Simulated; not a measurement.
# CuWO4: the cost of one run

Program: an electronic-structure code. Level of theory: DFT PBE+U (U_eff = 4 eV on Cu 3d), scalar-relativistic, plane waves, PAW. These are calculated values, not measurements.

## 1. The starting structure

Symmetry: P-1, No. 2, triclinic system. The conventional cell has a = 4.696 Å, b = 4.874 Å, c = 5.829 Å, α = 88.37°, β = 82.79°, γ = 87.56°. Around Cu (site symmetry 1) lie 4 O at 1.93 to 2.03 Å. Around W (site symmetry 1) lie 6 O at 1.73 to 2.24 Å. O (site symmetry 1) has 1 W at 1.73 Å and 1 Cu at 2.03 Å as nearest neighbours. Around O (site symmetry 1) lie 1 Cu at 1.94 Å and 2 W at 1.94 to 2.05 Å. O (site symmetry 1) is surrounded by 1 W at 1.89 Å and 2 Cu at 1.93 to 1.95 Å. Around O (site symmetry 1) lie 2 W at 1.86 to 2.24 Å.

As a file:

```
Cu W O
1.0
     4.69640    0.00000    0.00000
     0.20748    4.86918    0.00000
     0.73154    0.13478    5.78104
Cu W O
2 2 8
Direct
  0.49620 0.76380 0.66210
  0.50380 0.23620 0.33790
  0.01660 0.73300 0.17450
  0.98340 0.26700 0.82550
  0.24810 0.58290 0.35560
  0.75190 0.41710 0.64440
  0.22430 0.56760 0.87690
  0.77570 0.43240 0.12310
  0.72930 0.90440 0.38590
  0.27070 0.09560 0.61410
  0.78450 0.94880 0.90360
  0.21550 0.05120 0.09640
```

The moments start at Cu 1.00 μB.

## 2. First run, at the start cell

The input, input.yaml:

```yaml
crystal:
  lattice:
    - [4.6964, 0.0, 0.0]
    - [0.2074845662, 4.8691813598, 0.0]
    - [0.7315390857, 0.1347758051, 5.7810405412]
  atoms:
    - { symbol: Cu, position: [0.4962, 0.7638, 0.6621], spin: 1.0 }
    - { symbol: Cu, position: [0.5038, 0.2362, 0.3379], spin: 1.0 }
    - { symbol: W, position: [0.0166, 0.733, 0.1745] }
    - { symbol: W, position: [0.9834, 0.267, 0.8255] }
    - { symbol: O, position: [0.2481, 0.5829, 0.3556] }
    - { symbol: O, position: [0.7519, 0.4171, 0.6444] }
    - { symbol: O, position: [0.2243, 0.5676, 0.8769] }
    - { symbol: O, position: [0.7757, 0.4324, 0.1231] }
    - { symbol: O, position: [0.7293, 0.9044, 0.3859] }
    - { symbol: O, position: [0.2707, 0.0956, 0.6141] }
    - { symbol: O, position: [0.7845, 0.9488, 0.9036] }
    - { symbol: O, position: [0.2155, 0.0512, 0.0964] }
basis:
  ecutwfc: 420
  ecutrho_ratio: 4
kpoints:
  mp_grid: { grid: [3, 3, 3] }
hamiltonian:
  xc: pbe
  hubbard: { sites: [{ species: Cu, l: d, u_eff: 4.0 }] }
scf:
  occupations: { method: gaussian, width: 0.05 }
output:
  forces: true
  stress: true
  eigenvalues: true
  populations: true
  hubbard: { sites: [{ species: Cu, l: d }] }
magnetization:
  spin_polarized: true
```

On the command line:

```bash
dft run input.yaml --threads 8 --pin off --max-ram 22528MiB --backend cpu --events-out ev --progress --plain --runs-dir out
```

Q: Estimate wall time and peak memory on 8 threads of Intel Xeon 6975P-C (Granite Rapids), shared host.

About 3.1 s, with a peak of 0.95 GiB.
